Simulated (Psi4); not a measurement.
**GaH2O2 (SMILES [OH][Ga][OH]) at UHF/3-21G**

What is the vertical ionisation energy of GaH2O2 at UHF/3-21G? 

The calculation is run with Psi4 1.11.

### Step 1. The molecule

GaH2O2: 5 atoms, total charge 0, spin state doublet. As SMILES, `[OH][Ga][OH]`. The shape is that of a PBE0-D4/def2-TZVP optimisation. This is one conformer, not always the lowest.

Bond lengths: O1–Ga2 1.804 Å, Ga2–O3 1.795 Å, O1–H4 0.960 Å, O3–H5 0.963 Å. Angles: O1–Ga2–O3 114.9°, Ga2–O1–H4 114.9°, Ga2–O3–H5 111.1°.

### Step 2. Energy and gradient at UHF/3-21G

The input, input.json:

```json
{
 "schema_name": "qcschema_input",
 "schema_version": 1,
 "molecule": {
  "schema_name": "qcschema_molecule",
  "schema_version": 2,
  "symbols": ["O", "Ga", "O", "H", "H"],
  "geometry": [-0.7003325, 0.04081808, -2.40826697, -0.58902763, -1.42447555, 0.66820716, 1.16822869, 0.29271858, 3.00674324, -1.63914844, -0.87796676, -3.65945464, 1.85476619, 1.82963283, 2.31434758],
  "molecular_charge": 0,
  "molecular_multiplicity": 2,
  "fix_symmetry": "c1"
 },
 "driver": "gradient",
 "model": {
  "method": "hf",
  "basis": "3-21G"
 },
 "keywords": {
  "reference": "uhf",
  "puream": true,
  "e_convergence": 1e-09,
  "d_convergence": 1e-08,
  "scf_type": "pk",
  "maxiter": 100,
  "scf_properties": ["MULLIKEN_CHARGES", "QUADRUPOLE", "WIBERG_LOWDIN_INDICES"]
 }
}
```

Run with:

```
psi4 --qcschema input.json -n 1 --memory 1600MB
```

stdout, shortened:

```text
[...]
  Running in c1 symmetry.
[...]
  Nuclear repulsion =  182.431292315846804
[...]
  Multiplicity = 2
[...]
  Nalpha       = 25
  Nbeta        = 24
[...]
    Number of basis functions: 44
[...]
   @UHF iter   1: -2063.59619629105373   -4.88536e+00   1.65761e-02 ADIIS/DIIS
[...]
   @UHF iter  15: -2063.94121796509535    0.00000e+00   9.57638e-09 DIIS
[...]
   @S^2 Observed:                7.557370799E-01
[...]
    Orbital Energies [Eh]
    ---------------------
    Alpha Occupied:
       1A   -376.450426     2A    -47.979772     3A    -42.238802
       4A    -42.238429     5A    -42.236723     6A    -20.420283
       7A    -20.411261     8A     -6.366801     9A     -4.442240
      10A     -4.440521    11A     -4.435780    12A     -1.298357
      13A     -1.286106    14A     -1.122361    15A     -1.121340
      16A     -1.120551    17A     -1.113376    18A     -1.106513
      19A     -0.651623    20A     -0.616840    21A     -0.527578
      22A     -0.478566    23A     -0.475529    24A     -0.446593
      25A     -0.327068
    Alpha Virtual:
[...]
  @UHF Final Energy: -2063.94121796509535
   => Energetics <=
    Nuclear Repulsion Energy =            182.4312923158468038
    One-Electron Energy =               -3246.5546453347396891
    Two-Electron Energy =                1000.1821350537976514
    Total Energy =                      -2063.9412179650953476
  UHF NO Occupations:
  HONO-2 :   23  A 1.9995643
  HONO-1 :   24  A 1.9979830
[...]
 Multipole Moments:
 ------------------------------------------------------------------------------------
     Multipole            Electronic (a.u.)      Nuclear  (a.u.)        Total (a.u.)
 ------------------------------------------------------------------------------------
 L = 1.  Multiply by 2.5417464519 to convert [e a0] to [Debye]
 Dipole X            :         -1.8654067            1.3598249           -0.5055818
 Dipole Y            :         -3.7586649            3.2045837           -0.5540812
 Dipole Z            :          1.1191564           -1.6796047           -0.5604483
 Magnitude           :                                                    0.9363339
 L = 2.  Multiply by 1.3450342976 to convert [e a0^2] to [Debye ang]
 Quadrupole XX       :        -46.2812778           27.5881641          -18.6931137
 Quadrupole XY       :        -21.0944831           21.6077278            0.5132446
[...]
  Mulliken Charges: (a.u.)
   Center  Symbol    Alpha    Beta     Spin     Total
       1     O     4.47758  4.35674  0.12085 -0.83432
       2    GA    15.47050 14.62257  0.84794  0.90693
       3     O     4.43431  4.40098  0.03332 -0.83529
       4     H     0.29911  0.31500 -0.01588  0.38589
       5     H     0.31849  0.30471  0.01378  0.37679
   Total alpha = 25.00000, Total beta = 24.00000, Total charge =  0.00000
  Wiberg Bond Indices using Orthogonal Lowdin Orbitals:
  Total Bond Index:
[...]
  -Total Gradient:
     Atom            X                  Y                   Z
    ------   -----------------  -----------------  -----------------
       1       -0.001921035553     0.015888588232    -0.035604801856
       2       -0.013615819954    -0.024825165666     0.003342282788
       3        0.020117228772     0.018341233901     0.029185765595
       4        0.001881502132    -0.001217027645     0.008183825912
       5       -0.006461875422    -0.008187628849    -0.005107072433
[...]
```

The result, in JSON:

```text
{
 "driver": "gradient",
 "model": {
  "method": "hf",
  "basis": "3-21G"
 },
 "success": true,
 "return_result": [-0.0019210355530314693, 0.015888588232392753, -0.03560480185649682, -0.013615819954010122, -0.024825165665516097, 0.003342282788002946, 0.02011722877233791, 0.018341233901069287, 0.029185765594831603, 0.0018815021316038183, -0.0012170276445598593, 0.00818382591238942, -0.006461875422029972, -0.008187628848867201, -0.005107072433321785],
 "properties": {
  "calcinfo_nbasis": 44,
  "calcinfo_nmo": 44,
  "calcinfo_nalpha": 25,
  "calcinfo_nbeta": 24,
  "calcinfo_natom": 5,
  "nuclear_repulsion_energy": 182.4312923158468,
  "return_energy": -2063.9412179650953,
  "return_gradient": [-0.0019210355530314693, 0.015888588232392753, -0.03560480185649682, -0.013615819954010122, -0.024825165665516097, 0.003342282788002946, 0.02011722877233791, 0.018341233901069287, 0.029185765594831603, 0.0018815021316038183, -0.0012170276445598593, 0.00818382591238942, -0.006461875422029972, -0.008187628848867201, -0.005107072433321785],
  "scf_one_electron_energy": -3246.5546453347397,
  "scf_two_electron_energy": 1000.1821350537977,
  "scf_dipole_moment": [-0.5055817746219196, -0.5540812350007887, -0.5604482666004216],
  "scf_total_energy": -2063.9412179650953,
  "scf_total_gradient": [-0.0019210355530314693, 0.015888588232392753, -0.03560480185649682, -0.013615819954010122, -0.024825165665516097, 0.003342282788002946, 0.02011722877233791, 0.018341233901069287, 0.029185765594831603, 0.0018815021316038183, -0.0012170276445598593, 0.00818382591238942, -0.006461875422029972, -0.008187628848867201, -0.005107072433321785],
  "scf_iterations": 15
 }
}
```

Run time: 4.2 s. Hardware: 1 thread of Intel Xeon Platinum 8175M at 2.50GHz (Skylake/Cascade Lake), shared host; peak memory 0.2 GiB.

### Step 3. The singlet cation

The input, job.in:

```
memory 1.6 GB

molecule {
  1 1
  O
  Ga 1 r2
  O 2 r3 1 a3
  H 1 r4 2 a4 3 d4
  H 3 r5 2 a5 1 d5

  r2 = 1.804189
  r3 = 1.794953
  a3 = 114.92572
  r4 = 0.959988
  a4 = 114.93381
  d4 = 179.95981
  r5 = 0.963168
  a5 = 111.13841
  d5 = 0.04549
  symmetry c1
}

set {
  basis         3-21G
  puream        true
  e_convergence 1e-09
  d_convergence 1e-08
  scf_type      pk
}

e, wfn = gradient('hf', return_wfn=True)
oeprop(wfn, 'MAYER_INDICES', 'LOWDIN_CHARGES', 'WIBERG_LOWDIN_INDICES')
```

Run with:

```
psi4 job.in job.out -n 1
```

job.out, shortened:

```text
[...]
  Running in c1 symmetry.
[...]
  Nuclear repulsion =  182.431293600732971
[...]
  Multiplicity = 1
[...]
  Nalpha       = 24
  Nbeta        = 24
[...]
    Number of basis functions: 44
[...]
   @RHF iter   1: -2063.36282299272898   -4.65199e+00   1.63911e-02 DIIS/ADIIS
[...]
   @RHF iter  13: -2063.63201365688565   -9.09495e-13   4.70888e-09 DIIS
[...]
  @RHF Final Energy: -2063.63201365688565
   => Energetics <=
    Nuclear Repulsion Energy =            182.4312936007329711
    One-Electron Energy =               -3231.8865414478664206
    Two-Electron Energy =                 985.8232341902478311
    Total Energy =                      -2063.6320136568856469
[...]
 Multipole Moments:
 ------------------------------------------------------------------------------------
     Multipole            Electronic (a.u.)      Nuclear  (a.u.)        Total (a.u.)
 ------------------------------------------------------------------------------------
 L = 1.  Multiply by 2.5417464519 to convert [e a0] to [Debye]
 Dipole X            :         -0.0001166            0.0001009           -0.0000157
 Dipole Y            :          4.5575241           -2.6126430            1.9448811
 Dipole Z            :          2.8690643           -2.8484463            0.0206180
 Magnitude           :                                                    1.9449904
[...]
  -Total Gradient:
     Atom            X                  Y                   Z
    ------   -----------------  -----------------  -----------------
       1        0.000005620472    -0.026982237803    -0.074211866378
       2       -0.000006923203     0.088799151727     0.044109051888
       3        0.000008454008    -0.069787050431     0.000762864955
       4        0.000003114109    -0.005359041853     0.024516136410
       5       -0.000010265386     0.013329178384     0.004823813142
[...]
```

It took 4.2 s on 1 thread of Intel Xeon Platinum 8175M at 2.50GHz (Skylake/Cascade Lake), shared host; peak memory 0.2 GiB.

### Step 4. Summary of results

At UHF/3-21G:

```
                                          quantity           value
                      doublet GaH2O2: total energy  -2063.94122 Eh
                     doublet GaH2O2: dipole moment          2.38 D
doublet GaH2O2: HOMO energy (highest over α and β)        -8.90 eV
 doublet GaH2O2: LUMO energy (lowest over α and β)         0.44 eV
                              doublet GaH2O2: ⟨S²⟩           0.756
          doublet GaH2O2: largest force on an atom      2.052 eV/Å
                      singlet cation: total energy  -2063.63201 Eh
                       singlet cation: HOMO energy       -18.74 eV
                       singlet cation: LUMO energy        -7.90 eV
                     singlet cation: HOMO–LUMO gap        10.84 eV
          singlet cation: largest force on an atom      5.099 eV/Å
vertical ionisation energy (to the singlet cation)        8.414 eV
```

**Reading.** Removing an electron at fixed nuclei costs 8.41 eV (812 kJ/mol). The largest force (doublet GaH2O2) is 2.05 eV/Å: the shape isn't a stationary point for this species at this level. Only the singlet of the ionised species was computed; a triplet could lie lower.
